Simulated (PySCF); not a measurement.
# BIr (triplet): the SCF solver's settings

The same problem is solved with other solver options, one edit a run.

Program: PySCF 2.14.0. Level of theory: each script names its method and basis. These are calculated values, not measurements.

1 further run of the same task is left out (it didn't finish).

## (1) The starting structure

BIr (triplet): 2 atoms, charge 0, spin multiplicity 3.

Bond lengths: B1–Ir2 2.000 Å.

## (2) The base run

input.py reads:

```python
from pyscf import gto, scf
from pyscf.prop.polarizability import uhf as pol

mol = gto.M(
    atom='B 0 0 0; Ir 0 0 2',
    basis='def2-tzvp',
    ecp={'Ir': 'def2-tzvp'},
    charge=0,
    spin=2,
    verbose=3,
)
mf = scf.UHF(mol)
mf = mf.newton()
mf.kernel()
print('polarizability (a.u.)')
print(pol.Polarizability(mf).polarizability().round(4))
mf.dip_moment()
print('orbital energies (hartree):', [e[max(0, n-3):n+3].round(4) for e, n in zip(mf.mo_energy, mol.nelec)])
```

On the command line:

```sh
$ python input.py
```

Its log is not repeated here.

In short: E(SCF) = -127.987296 Eh, ⟨S²⟩ = 2.033, μ = 0.83 D, α(xx, yy, zz) = 48.4, 48.4, 77.2 bohr³.

The bond length is a typed value, not an optimised one. No search for the lowest state was made; open d or f shells can end in a higher solution. The triplet is typed in the script; nothing here shows that it is the ground state.

## (3) Initial guess sap

Variant 1 changes initial guess: minao → sap.

Edit input.py of step 2 so:

```diff
@@ -12,2 +12,3 @@
 mf = scf.UHF(mol)
+mf.init_guess = 'sap'
 mf = mf.newton()
```

On the command line:

```sh
$ python input.py
```

Log:

```text
Found SAP basis sapgrasplarge

WARN: SAP basis coefficients must be equal or closeto total electronic charge: -82.0 !≃ 22
Check fails with value 60.0

WARN: HOMO -4.48154643872874 >= LUMO -5.76650931598154

converged SCF energy = -127.987295560389  <S^2> = 2.0335318  2S+1 = 3.0222719
polarizability (a.u.)
[[48.4356  0.     -0.    ]
 [ 0.     48.4355 -0.    ]
 [-0.     -0.     77.1492]]
Dipole moment(X, Y, Z, Debye): -0.00000, -0.00000,  0.82889
orbital energies (hartree): [array([-0.3328, -0.3328, -0.2848,  0.0375,  0.0375,  0.0409]), array([-0.3334, -0.292 , -0.292 ,  0.0147,  0.0516,  0.0606])]
```

It took 10 s on 1 thread, shared host.

This run: E(SCF) = -127.987296 Eh (no change), ⟨S²⟩ = 2.034, μ = 0.83 D, α(xx, yy, zz) = 48.4, 48.4, 77.1 bohr³.

## (4) Initial guess chk

Variant 2 changes initial guess: minao → chk.

Edit input.py of step 2 so:

```diff
@@ -12,2 +12,3 @@
 mf = scf.UHF(mol)
+mf.init_guess = 'chk'
 mf = mf.newton()
```

On the command line:

```sh
$ python input.py
```

Log:

```text
WARN: HOMO -0.293833784218234 >= LUMO -0.590775775724059

converged SCF energy = -127.987295559363  <S^2> = 2.0334077  2S+1 = 3.0221897
polarizability (a.u.)
[[48.4386 -0.      0.    ]
 [-0.     48.4386 -0.    ]
 [ 0.     -0.     77.1528]]
Dipole moment(X, Y, Z, Debye):  0.00000, -0.00000,  0.82896
orbital energies (hartree): [array([-0.3328, -0.3328, -0.2848,  0.0375,  0.0375,  0.0409]), array([-0.3334, -0.292 , -0.292 ,  0.0147,  0.0516,  0.0606])]
```

Run time: 7.2 s. Hardware: 1 thread, shared host.

Result: E(SCF) = -127.987296 Eh (no change), ⟨S²⟩ = 2.033, μ = 0.83 D, α(xx, yy, zz) = 48.4, 48.4, 77.2 bohr³.

## (5) Comparison

```tsv
run	E(SCF) (hartree)	from base (eV)	SCF dipole (D)	after the SCF
base	-127.987296	0	0.83	mean α 58.0 bohr³
initial guess sap	-127.987296	0.0000	0.83	mean α 58.0 bohr³
initial guess chk	-127.987296	0.0000	0.83	mean α 58.0 bohr³
```

Wall time on 1 thread, shared host, start-up included: base 7.3 s; initial guess sap 10 s; initial guess chk 7.2 s.

In words: The SCF energy stays the same, to the digits that matter, with initial guess sap or initial guess chk. PySCF falls back to minao for a guess that it doesn't know or can't read, so that run repeats the base.
